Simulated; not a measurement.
# RbSbO3: what a guessed cell relaxes into, part 3 of 3

Aim: relax a trial structure of RbSbO3 and see where it ends.

DFT PBE, scalar-relativistic, plane waves, PAW.

### Step 4. Full relaxation

The end of the coarse run is made exact in the group found at a tolerance of 0.06 Å and reduced to its primitive cell.

Contents of input.yaml:

```yaml
crystal:
  lattice:
    - [3.1773317393, -3.2424445419, 0.0]
    - [3.1773317393, 3.2424445419, 0.0]
    - [0.0, 0.0, 4.1880310206]
  atoms:
    - { symbol: Rb, position: [0.0, 0.0, 0.0] }
    - { symbol: Sb, position: [0.5, 0.5, 0.5] }
    - { symbol: O, position: [0.0, 0.0, 0.5] }
    - { symbol: O, position: [0.0, 0.5, 0.0] }
    - { symbol: O, position: [0.5, 0.0, 0.0] }
basis:
  ecutwfc: 420
kpoints:
  mp_grid: { grid: [8, 8, 10] }
hamiltonian:
  xc: pbe
scf:
  occupations: { method: gaussian, width: 0.1 }
output:
  forces: true
  stress: true
  eigenvalues: true
  write_density: true
  write_potential: true
  elf: true
  volumetric_format: npy
relax:
  adjacent_minimum: "off"
  f_tol: 0.01
  max_steps: 80
  cell: { stress_tol: 0.05 }
```

Run with:

```sh
> dft run input.yaml --threads 1 --pin off --max-ram 2560MiB --backend cpu --events-out ev --progress --plain --runs-dir out
```

What it wrote:

```text
Warning: RAYON_NUM_THREADS=1 ignored (pool sized by the plan → 1); use --threads N
Engine: dft, x86_64-unknown-linux-gnu
Pseudopotentials: kind: paw
Pseudopotential: Rb, paw, valence charge 9, recommended cutoff 420 eV (normal), Rb.paw
Pseudopotential: Sb, paw, valence charge 15, recommended cutoff 420 eV (normal), Sb.paw
Pseudopotential: O, paw, valence charge 6, recommended cutoff 420 eV (normal), O.paw
Functional definition: PBE
  parameter kappa = 0.804
  parameter beta = 0.06672455060314922
  exchange = pbe_x(kappa = kappa, mu = beta*pi^2/3)
  correlation = pbe_c(beta = beta)
Crystal: 5 atoms, lattice volume = 86.293 Å³
Basis set: ecut = 420 eV, 1673 PW (Γ), exchange–correlation on 64×64×60 points (8 copies of the dense FFT grid, shifted against one another)
Bands: 26, of which v1, the nominal top of the filled ones, is band 21 counted from 1 (20 counted from 0)
Symmetry: 8 space group operations
Space group: Cmmm (ITA 65), of the structure as read, at distance tolerance 4.4e-5 Å
k-points: 126 of 640
Non-local potential: Rb, projectors of the file, l = 0: 3, l = 1: 2, l = 2: 2
Non-local potential: Sb, projectors of the file, l = 0: 2, l = 1: 2, l = 2: 2, l = 3: 2
Non-local potential: O, projectors of the file, l = 0: 2, l = 1: 2, l = 2: 1
PAW form: soft (Blöchl's): semilocal exchange-correlation on the pseudo side does not see the compensation charge
PAW one-centre angular grid: Rb, 110 points (default); XC on 64 Gauss nodes
PAW one-centre angular grid: Sb, 590 points (default); XC on 64 Gauss nodes
PAW one-centre angular grid: O, 110 points (default); XC on 64 Gauss nodes
Initial density: superposition of atomic densities (neutral atoms: chi_scale 0, normalization atom), corrected by the library's trained network
Initial wavefunctions: pseudopotential atomic-orbital guess
Functional: x = pbe(κ = 0.804, μ = 0.2195149727645171), c = pbe(β = 0.06672455060314922)
SCF iter   1: F=—  HF=-11442.656910 eV  |F-HF|=—  |Δ(HF+E_count)|=         —  Δρ=1.61e-2  dr2=2.15e-1  ethr=1.77e-3  ⟨swp⟩=6.7  Hψ=16192  notcnv=0
preconditioner: auto → Kerker (q_TF=auto, 2.420 Å⁻¹)  [metal: Δε(μ)=0.004 eV  Ē_g=9.240 eV  σ=0.100 eV  W_gap=0.02  n_scr=18 (ndim 8)  ℏωp=21.9 eV  f_vac=0.000  D(μ)=3.82/eV (n_scr^D=30)]
SCF iter   2: F=—  HF=-11442.628642 eV  |F-HF|=—  |Δ(HF+E_count)|=   2.83e-2  Δρ=7.56e-3  dr2=5.80e-2  ethr=5.12e-4  ⟨swp⟩=1.5  Hψ=4384  notcnv=0
SCF iter   3: F=—  HF=-11442.616417 eV  |F-HF|=—  |Δ(HF+E_count)|=   1.22e-2  Δρ=1.20e-3  dr2=2.21e-3  ethr=1.38e-4  ⟨swp⟩=1.9  Hψ=4289  notcnv=0
SCF iter   4: F=—  HF=-11442.616044 eV  |F-HF|=—  |Δ(HF+E_count)|=   3.73e-4  Δρ=4.53e-4  dr2=1.42e-4  ethr=5.27e-6  ⟨swp⟩=2.1  Hψ=5773  notcnv=0
SCF iter   5: F=—  HF=-11442.616000 eV  |F-HF|=—  |Δ(HF+E_count)|=   4.48e-5  Δρ=1.49e-4  dr2=1.97e-5  ethr=3.37e-7  ⟨swp⟩=2.0  Hψ=5428  notcnv=0
SCF iter   6: F=—  HF=-11442.615885 eV  |F-HF|=—  |Δ(HF+E_count)|=   1.15e-4  Δρ=4.07e-5  dr2=1.84e-6  ethr=4.70e-8  ⟨swp⟩=2.0  Hψ=5247  notcnv=0
SCF iter   7: F=—  HF=-11442.615886 eV  |F-HF|=—  |Δ(HF+E_count)|=   9.23e-7  Δρ=1.06e-5  dr2=1.20e-7  ethr=4.38e-9  ⟨swp⟩=2.6  Hψ=5947  notcnv=0
SCF iter   8: F=-11442.615886 eV  HF=-11442.615886 eV  |F-HF|=7.66e-9  |Δ(HF+E_count)|=   5.61e-8  Δρ=3.05e-6  dr2=9.15e-9  ethr=2.38e-10  ⟨swp⟩=11.9  Hψ=25797  notcnv=0
SCF 1 converged in 8 iterations: F = -11442.615886 eV  dr2 = 9.15e-9
relax step   1: F+E_penalty+E_count = -11442.61588568 eV  Δ(F+E_penalty+E_count) = +0.000e0 eV  max|allowed force component| = 2.019e-29 eV/Å  Δτ_max = 0.0000 Å  P = -0.110 GPa  Ω = 86.293 Å³  (8 SCF iters, dr2 threshold 1.00e-7 eV, accepted)
[... from here on, the SCF cycles and remarks between the steps are left out ...]
relax step   2: F+E_penalty+E_count = -11442.62054334 eV  Δ(F+E_penalty+E_count) = -4.658e-3 eV  max|allowed force component| = 3.155e-30 eV/Å  Δτ_max = 0.0000 Å  P = +0.050 GPa  Ω = 85.944 Å³  energy of the carried Pulay correction = +9.289e-4 eV  (6 SCF iters, dr2 threshold 5.00e-7 eV, accepted)
relax step   3: F+E_penalty+E_count = -11442.62301693 eV  Δ(F+E_penalty+E_count) = -2.474e-3 eV  max|allowed force component| = 2.682e-30 eV/Å  Δτ_max = 0.0000 Å  P = -0.052 GPa  Ω = 86.001 Å³  energy of the carried Pulay correction = +8.054e-4 eV  (6 SCF iters, dr2 threshold 5.00e-7 eV, accepted)
relax step   4: F+E_penalty+E_count = -11442.68062195 eV  Δ(F+E_penalty+E_count) = -5.761e-2 eV  max|allowed force component| = 2.517e-30 eV/Å  Δτ_max = 0.0000 Å  P = +1.177 GPa  Ω = 84.322 Å³  energy of the carried Pulay correction = +5.442e-3 eV  (7 SCF iters, dr2 threshold 5.00e-7 eV, accepted)
relax step   5: F+E_penalty+E_count = -11442.62531082 eV  Δ(F+E_penalty+E_count) = +5.531e-2 eV  max|allowed force component| = 2.820e-30 eV/Å  Δτ_max = 0.0000 Å  P = +0.289 GPa  Ω = 85.566 Å³  energy of the carried Pulay correction = +2.333e-3 eV  (7 SCF iters, dr2 threshold 5.00e-7 eV, rejected (line search))
relax step   6: F+E_penalty+E_count = -11442.67614823 eV  Δ(F+E_penalty+E_count) = +4.474e-3 eV  max|allowed force component| = 8.213e-30 eV/Å  Δτ_max = 0.0000 Å  P = -0.967 GPa  Ω = 87.019 Å³  energy of the carried Pulay correction = -1.567e-3 eV  (10 SCF iters, accepted)
relax step   7: F+E_penalty+E_count = -11442.68346533 eV  Δ(F+E_penalty+E_count) = -7.317e-3 eV  max|allowed force component| = 1.568e-28 eV/Å  Δτ_max = 0.0000 Å  P = +0.241 GPa  Ω = 85.464 Å³  energy of the carried Pulay correction = +2.486e-3 eV  (6 SCF iters, dr2 threshold 5.00e-7 eV, accepted)
relax step   8: F+E_penalty+E_count = -11442.68329102 eV  Δ(F+E_penalty+E_count) = +1.743e-4 eV  max|allowed force component| = 2.840e-30 eV/Å  Δτ_max = 0.0000 Å  P = +0.020 GPa  Ω = 85.730 Å³  energy of the carried Pulay correction = +1.768e-3 eV  (6 SCF iters, dr2 threshold 5.00e-7 eV, accepted)
relax step   9: F+E_penalty+E_count = -11442.68342821 eV  Δ(F+E_penalty+E_count) = -1.372e-4 eV  max|allowed force component| = 3.175e-30 eV/Å  Δτ_max = 0.0000 Å  P = +0.004 GPa  Ω = 85.754 Å³  energy of the carried Pulay correction = +1.716e-3 eV  (6 SCF iters, dr2 threshold 1.64e-7 eV, accepted)
relax step  10: F+E_penalty+E_count = -11442.69447573 eV  Δ(F+E_penalty+E_count) = -1.105e-2 eV  max|allowed force component| = 9.472e-31 eV/Å  Δτ_max = 0.0000 Å  P = +0.159 GPa  Ω = 85.754 Å³  stress off target by 6.93e-1 GPa  SCF on the basis re-selected at this cell (its energy is not comparable with the rows above)  (7 SCF iters)
relax step  11: F+E_penalty+E_count = -11442.69491649 eV  Δ(F+E_penalty+E_count) = -4.408e-4 eV  max|allowed force component| = 2.012e-29 eV/Å  Δτ_max = 0.0000 Å  P = +0.019 GPa  Ω = 85.966 Å³  energy of the carried Pulay correction = -5.596e-4 eV  (6 SCF iters, dr2 threshold 5.00e-7 eV, accepted)
relax step  12: F+E_penalty+E_count = -11442.69549520 eV  Δ(F+E_penalty+E_count) = -5.787e-4 eV  max|allowed force component| = 1.972e-29 eV/Å  Δτ_max = 0.0000 Å  P = +0.032 GPa  Ω = 85.966 Å³  stress off target by 6.14e-2 GPa  SCF on the basis re-selected at this cell (its energy is not comparable with the rows above)  (6 SCF iters)
relax step  13: F+E_penalty+E_count = -11442.69539607 eV  Δ(F+E_penalty+E_count) = +9.912e-5 eV  max|allowed force component| = 2.069e-28 eV/Å  Δτ_max = 0.0000 Å  P = +0.002 GPa  Ω = 86.008 Å³  energy of the carried Pulay correction = -1.095e-4 eV  (6 SCF iters, dr2 threshold 9.44e-9 eV, accepted)
relax step  14: F+E_penalty+E_count = -11442.69550155 eV  Δ(F+E_penalty+E_count) = -1.055e-4 eV  max|allowed force component| = 2.016e-28 eV/Å  Δτ_max = 0.0000 Å  P = +0.003 GPa  Ω = 86.008 Å³  stress off target by 8.01e-3 GPa  SCF on the basis re-selected at this cell (its energy is not comparable with the rows above)  (8 SCF iters)
basis re-selected at this cell: Δ(F+E_penalty+E_count) = -1.055e-4 eV, ΔP = +0.001 GPa vs the last step (what re-selecting the basis moved, of the pressure what is left beyond the Pulay correction that the steps carried, after the strain that the cell walked since its last selection, with what the two solves' SCF thresholds leave and, on support functions, any second-order correction that the steps lacked; it is no measure of the basis error at this ecutwfc). This SCF's stress stands 8.01e-3 GPa from its target on what of the cell is left free (relax.cell.stress_tol is 5.00e-2 GPa) and its largest allowed force component is 2.02e-28 eV/Å (relax.f_tol is 1.00e-2 eV/Å): within both
SCF converged after 8 iterations
Free energy (F): -11442.695502 eV
Harris-Foulkes:  -11442.695502 eV  (|F-HF|=0.00e0)
Internal energy: -11442.691372 eV  (E = F + TS)
E sigma→0 (E₀):  -11442.693437 eV
Entropy (-TS):   -0.004130 eV (-0.826 meV/atom)
Fermi energy:    6.507363 eV
--- Per-component energies (eV) ---
  E_band       = -282.079509
  E_kinetic    = 911.138945
  E_local      = -2962.205547  (includes V_loc(G=0)·N_el)
  E_nonlocal   = 678.929990
  E_hartree    = 1113.861861
  E_xc         = -486.078099
  E_vxc        = -509.734676  (∫ρ·V_xc dr)
  E_paw        = -7660.496421  (= ΣΔE_a)
  E_vpaw       = -627.938791  (= ΣTr[D̂ρ^β])
  E_aug_tail   = 0.006848  (compensation charges beyond the density's cutoff)
  E_ewald      = -3037.848950
  E_smearing   = -0.004130  (= −TS)
  E_closure    = 0.000000  (closes the sum)
  Σ components = -11442.695502   (vs F -11442.695502, Δ=0.00e0)
--- Forces (eV/Å), atoms counted from 1 ---
  atom   1  Rb     0.00000000     0.00000000     0.00000000
  atom   2  Sb     0.00000000     0.00000000     0.00000000
  atom   3  O      0.00000000     0.00000000     0.00000000
  atom   4  O      0.00000000     0.00000000     0.00000000
  atom   5  O     -0.00000000    -0.00000000     0.00000000
  max |Σ_I F_I| component: 2.54e-28 eV/Å
--- Stress (GPa, compression-positive) ---
        0.008013      -0.000000      -0.000000
       -0.000000      -0.002287       0.000000
       -0.000000       0.000000       0.002611
  P = ⅓ Tr σ = 0.0028 GPa (0.028 kbar)
--- Band table (eV; the first three rows and the last of 126) ---
  k-point 0: bands = ["-24.1439", "-24.1378", "-24.1375", "-24.1371", "-24.1299", "-18.1903", "-10.0049", "-9.9216", "-9.5760", "-3.4303", "-3.4277", "-3.1807", "-2.3965", "4.0970", "4.1200", "4.1243", "4.9710", "5.0101", "5.0161", "7.1710", "7.5054", "7.5118", "8.5104", "8.5802", "8.5963", "13.3565"]
[... 3 lines left out ...]
--- Relaxed structure (11 steps of the walk, 10 accepted, 3 SCFs on fresh bases) ---
  F+E_penalty+E_count = -11442.69550155 eV   max|allowed force component| = 2.016e-28 eV/Å   (the final SCF, on the basis selected at the relaxed cell)
  cell:  # Å, volume = 86.0084 Å³
    - [3.0906567975848582, -3.098412243845882, -5.0157494240065275e-18]
    - [3.0906567975848582, 3.098412243845882, 5.015749424006509e-18]
    - [-1.1681681157768526e-32, 6.4784806363987245e-18, 4.490773051032773]
  atoms:
    - { symbol: Rb, position: [-1.0802388682349022e-36, -1.4073434893349864e-35, -4.636507688359277e-69] }
    - { symbol: Sb, position: [0.49999999999999994, 0.49999999999999994, 0.49999999999999994] }
    - { symbol: O, position: [9.62964972193618e-35, -9.62964972193618e-35, 0.49999999999999994] }
    - { symbol: O, position: [5.838330789454871e-37, 0.49999999999999994, 0.0] }
    - { symbol: O, position: [0.49999999999999994, 5.83833078945487e-37, 0.0] }
```

It took 3.1 min on 1 thread of AMD EPYC 7R32 (Zen 2), shared host; peak memory 0.55 GiB.

The steps of the relaxation:

```
step  energy from step 1 (eV/cell)  largest force component (eV/Å)  pressure (GPa)  volume (Å³)
   1                        0.0000                          0.0000           -0.11        86.29
   2                       -0.0047                          0.0000            0.05        85.94
   3                       -0.0071                          0.0000           -0.05        86.00
   4                       -0.0647                          0.0000            1.18        84.32
   5                       -0.0094                          0.0000            0.29        85.57
   6                       -0.0603                          0.0000           -0.97        87.02
   7                       -0.0676                          0.0000            0.24        85.46
   8                       -0.0674                          0.0000            0.02        85.73
   9                       -0.0675                          0.0000            0.00        85.75
  10                       -0.0786                          0.0000            0.16        85.75
  11                       -0.0790                          0.0000            0.02        85.97
  12                       -0.0796                          0.0000            0.03        85.97
  13                       -0.0795                          0.0000            0.00        86.01
  14                       -0.0796                          0.0000            0.00        86.01
```

Step 1 is the start. Steps 10, 12, 14 each repeat the geometry before them on a plane-wave basis chosen anew, so the energy can jump there without any move. Step 5 was tried and not accepted.

Lengths and angles in the start's conventional setting:

|  | before | after | change |
| --- | --- | --- | --- |
| a (Å) | 6.355 | 6.181 | -2.7 % |
| b (Å) | 6.485 | 6.197 | -4.4 % |
| c (Å) | 4.188 | 4.491 | +7.2 % |
| volume (Å³/atom) | 17.26 | 17.20 | -0.3 % |
| shortest distance (Å) | 2.094 | 2.188 | +4.5 % |
| space group (0.01 Å) | Cmmm | Cmmm | same |

The run keeps the 8 symmetry operations of the start, so it could not have lowered the symmetry.

The maps below are laid out on this run's own conventional cell (a, b, c = 6.181, 6.197, 4.491 Å).

Density in a lattice plane of the grid's cell (edges 6.18 and 4.49 Å, at 0.000 of the third edge), which holds Rb and Sb and O.

Ten even steps from '0' (0.02 e/Å³) to '9' (21.70 e/Å³):
```
000000000000000000000000
000000000000000000000000
000000000000000000000000
000000000000000000000000
000000000000100000000000
210000000013531000000001
321000000027972000000012
210000000013531000000001
000000000000100000000000
000000000000000000000000
000000000000000000000000
000000000000000000000000
000000000000000000000000
000000000000000000000000
```
Columns run along the first of these edges and rows up along the second, over one cell in 24 and 14 even steps from the bottom left corner. Atoms in the plane (fractional): Rb at (0.00, 0.00), Sb at (0.50, 0.50), O at (1.00, 0.50).

ELF in the same plane.

Values, 8 rows by 12 columns:
```
0.77 0.84 0.41 0.03 0.05 0.09 0.14 0.09 0.05 0.03 0.41 0.84
0.35 0.23 0.06 0.04 0.22 0.38 0.39 0.38 0.22 0.04 0.06 0.23
0.76 0.71 0.31 0.13 0.38 0.31 0.14 0.31 0.38 0.13 0.31 0.71
0.29 0.82 0.58 0.19 0.38 0.09 0.00 0.09 0.38 0.19 0.58 0.82
0.76 0.71 0.31 0.13 0.38 0.31 0.14 0.31 0.38 0.13 0.31 0.71
0.35 0.23 0.06 0.04 0.22 0.38 0.39 0.38 0.22 0.04 0.06 0.23
0.77 0.84 0.41 0.03 0.05 0.09 0.14 0.09 0.05 0.03 0.41 0.84
0.01 0.70 0.62 0.04 0.03 0.03 0.03 0.03 0.03 0.04 0.62 0.70
```
Columns run along the first of these edges and rows up along the second, over one cell in 12 and 8 even steps from the bottom left corner. Atoms in the plane (fractional): Rb at (0.00, 0.00), Sb at (0.50, 0.50), O at (1.00, 0.50).

Both are smooth fields of the valence electrons: close to the nuclei they are not physical.

Outside the cores ELF peaks at 0.86 beside O, off the lines to its neighbours, 0.6 Å from O; 0.85 in the shell around O, 0.6 Å from O.

### Step 5. Outcome

The summary covers parts 1 to 3. Changes of volume or cell count from the first structure of part 1.

```
                                                              quantity                                                                      value
                                symmetry at the end (tolerance 0.05 Å)                                               space group P4/mmm (No. 123)
                                                     conventional cell  a = 4.376 Å, b = 4.376 Å, c = 4.491 Å, α = 90.00°, β = 90.00°, γ = 90.00°
                                                                volume                                                              17.20 Å³/atom
energy over the elements (uncorrected; H, N, O, F and Cl as molecules)                                                              +0.81 eV/atom
                                                       gap on the mesh                                                               none (metal)
```

**Reading.** The symmetry goes from space group Cmmm (No. 65) to space group P4/mmm (No. 123) (read at 0.05 Å; 0.001 Å gives Cmmm (No. 65)), and the volume per atom grows by 6.2 % from the first guess. With a positive formation energy it can't be a ground state. No finished test with a distortion of lower symmetry is shown, so the end may be a saddle point. The runs treat Sb without spin-orbit coupling.
